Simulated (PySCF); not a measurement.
**SbH2Cl (SMILES [H][Sb]([H])[Cl]): levels of theory compared**

We compute a comparison of 6 runs (MP2/STO-3G, BCCD(T)/STO-3G, CCSDT(Q)/STO-3G, CCSDT/STO-3G, CCSD(T)/STO-3G, FCI/STO-3G) of SbH2Cl. 

The calculation is run with PySCF 2.14.0.

6 further runs of the same task are left out: 6 set aside as unsound or not needed.

### 1 The structure to begin with

SbH2Cl: 4 atoms, total charge 0, spin state singlet. SMILES: `[H][Sb]([H])[Cl]`. The Sb1–H3 distance was set to 2.043 Å, away from the relaxed value.

Bond lengths: Sb1–Cl4 2.339 Å, Sb1–H2 1.703 Å. Angles: H2–Sb1–Cl4 92.2°.

### 2 A single-point energy at MP2/STO-3G (run 1)

run.py reads:

```python
from pyscf import gto, mp

molecule = gto.M(
    atom=[
    ('Sb', (0.183478, -0.131111, 1.014676)),
    ('H', (1.577298, -0.123981, 0.036616)),
    ('H', (-0.570030, 1.338380, -0.188270)),
    ('Cl', (-0.813982, -1.818051, -0.261534)),
],
    basis='sto-3g',
    max_memory=1860,
    verbose=3,
)

mf = molecule.RHF()
mf.conv_tol = 1e-10
mf.kernel()
if not mf.converged:
    mf = mf.newton().run(mf.mo_coeff, mf.mo_occ)

pt = mp.MP2(mf, frozen=23).run()
e_final = pt.e_tot
print('E(%s) = %.9f' % ('MP2', e_final))
```

Run with:

```console
$ OMP_NUM_THREADS=1 python run.py
```

Log:

```text
converged SCF energy = -6707.09841102093
E(RMP2) = -6707.14192090832  E_corr = -0.0435098873934773
E(SCS-RMP2) = -6707.14987495409  E_corr = -0.0514639331592508
E(MP2) = -6707.141920908
```

It took 0.86 s on 1 thread of Arm Neoverse V1, shared host; peak memory 0.12 GiB.

### 3 The energy at BCCD(T)/STO-3G (run 2)

start.xyz reads:

```xyz
4

Sb     0.183478    -0.131111     1.014676
H      1.577298    -0.123981     0.036616
H     -0.570030     1.338380    -0.188270
Cl    -0.813982    -1.818051    -0.261534
```

job.py reads:

```python
from pyscf import gto, scf, cc
from pyscf.cc.bccd import bccd_kernel_

mol = gto.M(
    atom='start.xyz',
    max_memory=1860,
    basis='sto-3g',
    charge=0,
    verbose=3,
)

mf = scf.RHF(mol)
mf.conv_tol = 1e-10
mf.kernel()
if not mf.converged:
    mf = mf.newton().run(mf.mo_coeff, mf.mo_occ)

mycc = cc.CCSD(mf, frozen=23).run()
mycc = bccd_kernel_(mycc, diis=True)
e_t = mycc.ccsd_t()
energy = mycc.e_tot + e_t
print('E(%s) = %.9f' % ('BCCD(T)', energy))
```

Run with:

```console
$ OMP_NUM_THREADS=1 python job.py
```

Log:

```text
converged SCF energy = -6707.09841102093
E(CCSD) = -6707.166323674199  E_corr = -0.0679126532678816
BCCD loop starts.

[... 21 lines left out ...]
CCSD converged
[... 22 lines left out ...]
CCSD converged
[... 21 lines left out ...]
CCSD converged
[... 3 lines left out ...]
******** <class 'pyscf.cc.ccsd.CCSD'> ********
CC2 = 0
CCSD nocc = 12, nmo = 15
frozen orbitals 23
max_cycle = 50
direct = 0
conv_tol = 1e-07
conv_tol_normt = 1e-05
diis_space = 6
diis_start_cycle = 0
diis_start_energy_diff = 1e+09
Init E_corr(CCSD) = -0.0689543578861761
cycle = 1  E_corr(CCSD) = -0.0689543385911655  dE = 1.92950106e-08  norm(t1,t2) = 1.26388e-05
cycle = 2  E_corr(CCSD) = -0.0689543016000046  dE = 3.69911609e-08  norm(t1,t2) = 2.13221e-06
CCSD converged
E(CCSD) = -6707.16628589053  E_corr = -0.0689543016000046
BCC iter:    3  E:   -6707.166285890530  dE:    2.923e-08  |t1|:    5.333e-07
CCSD(T) correction = -0.000493398958271314
E(BCCD(T)) = -6707.166779289
```

It took 1.1 s on 1 thread of Arm Neoverse V1, shared host; peak memory 0.1 GiB.

Runs 3 to 4 aren't shown in full; the table further down has their settings and results.

### 4 The energy at CCSD(T)/STO-3G (run 5)

calc.py reads:

```python
from pyscf import gto, cc

system = gto.M(
    atom=[
    ('Sb', (0.183478, -0.131111, 1.014676)),
    ('H', (1.577298, -0.123981, 0.036616)),
    ('H', (-0.570030, 1.338380, -0.188270)),
    ('Cl', (-0.813982, -1.818051, -0.261534)),
],
    spin=0,
    verbose=3,
    basis='sto-3g',
    max_memory=1860,
    charge=0,
)

mf = system.RHF()
mf.conv_tol = 1e-10
mf.kernel()
if not mf.converged:
    mf = mf.newton().run(mf.mo_coeff, mf.mo_occ)

mycc = cc.CCSD(mf, frozen=23)
mycc.kernel()
e_t = mycc.ccsd_t()
energy = mycc.e_tot + e_t
print('E = %.10f Eh' % energy)
```

Run with:

```console
$ OMP_NUM_THREADS=1 python calc.py
```

Log:

```text
converged SCF energy = -6707.09841102093
E(CCSD) = -6707.166323674199  E_corr = -0.0679126532678816
CCSD(T) correction = -0.000468324455489426
E = -6707.1667919987 Eh
```

Run time: 0.98 s. Hardware: 1 thread of Arm Neoverse V1, shared host; peak memory 0.12 GiB.

### 5 The energy at FCI/STO-3G (run 6)

job.py reads:

```python
from pyscf import gto, mcscf
from pyscf import fci

mol = gto.M(
    atom=[
    ('Sb', (0.183478, -0.131111, 1.014676)),
    ('H', (1.577298, -0.123981, 0.036616)),
    ('H', (-0.570030, 1.338380, -0.188270)),
    ('Cl', (-0.813982, -1.818051, -0.261534)),
],
    max_memory=1860,
    basis='sto-3g',
    verbose=4,
)

myscf = mol.RHF()
myscf.conv_tol = 1e-10
myscf.kernel()
if not myscf.converged:
    myscf = myscf.newton().run(myscf.mo_coeff, myscf.mo_occ)

cas = mcscf.CASCI(myscf, myscf.mo_coeff.shape[-1] - 23, (mol.nelec[0] - 23, mol.nelec[1] - 23))  # full CI above the frozen core
cas.fcisolver = fci.direct_spin0.FCI(mol)  # even spin states alone
cas.kernel()
print('<S^2> = %.4f' % cas.fcisolver.spin_square(cas.ci, cas.ncas, cas.nelecas)[0])
energy = cas.e_tot
print('Final energy', energy)
```

Run with:

```console
$ OMP_NUM_THREADS=1 python job.py
```

Log:

```text
PySCF version 2.14.0

[... 54 lines left out ...]
converged SCF energy = -6707.09841102093
[... 1 line left out ...]
******** <class 'pyscf.mcscf.casci.CASCI'> ********
CAS (12e+12e, 15o), ncore = 23, nvir = 0
natorb = False
canonicalization = True
sorting_mo_energy = False
******** <class 'pyscf.fci.direct_spin0.FCISolver'> ********
max. cycles = 100
conv_tol = 1e-10
davidson only = False
linear dependence = 1e-14
level shift = 0.001
max iter space = 12
nroots = 1
pspace_size = 400
spin = None
Density matrix diagonal elements [1.99991176 1.99995338 1.99996256 1.99991078 1.99998084 1.99875828
 1.98353063 1.97316407 1.96868736 1.99271895 1.96280238 1.95627431
 0.05115658 0.0737791  0.03940901]
CASCI converged
CASCI E = -6707.16695034838  E(CI) = -132.099103147511  S^2 = 0.0000000
<S^2> = 0.0000
Final energy -6707.166950348384
```

Run time: 5.7 s. Hardware: 1 thread of Arm Neoverse V1, shared host; peak memory 0.16 GiB.

### 6 Overview of the runs

```
run            level   energy (Eh)  dipole moment (D) of the reference  HOMO energy (eV)  LUMO energy (eV)  wall time
  1       MP2/STO-3G  -6707.141921                                2.95             -7.58              5.68     0.86 s
  2   BCCD(T)/STO-3G  -6707.166779                                   –                 –                 –      1.1 s
  3  CCSDT(Q)/STO-3G  -6707.166952                                2.95             -7.58              5.68        6 s
  4     CCSDT/STO-3G  -6707.166939                                2.95             -7.58              5.68      1.8 s
  5   CCSD(T)/STO-3G  -6707.166792                                2.95             -7.58              5.68     0.98 s
  6       FCI/STO-3G  -6707.166950                                2.95             -7.58              5.68      5.7 s
```

### 7 What came out

| quantity | value |
| --- | --- |
| run 6: total energy | -6707.16695 Eh |
| run 6: dipole moment (Hartree–Fock density) | 2.95 D |
| run 6: HOMO energy (Hartree–Fock orbitals) | -7.58 eV |
| run 6: LUMO energy (Hartree–Fock orbitals) | 5.68 eV |
| run 6: HOMO–LUMO gap (Hartree–Fock orbitals) | 13.26 eV |
| run 6: correlation energy (23 core orbitals frozen) | -68.5 mEh |

In words: Against full CI in this basis: MP2 +25.0 mEh; BCCD(T) +0.2 mEh; CCSDT(Q) -0.0 mEh; CCSDT +0.0 mEh; CCSD(T) +0.2 mEh. In runs 1, 2, 3, 4, 5, 6 the basis is minimal, so the values are rough. In runs 1, 2, 3, 4, 5, 6 relativity is left out where basis or elements ask for it. All runs together took 16 s, the longest 6 s.
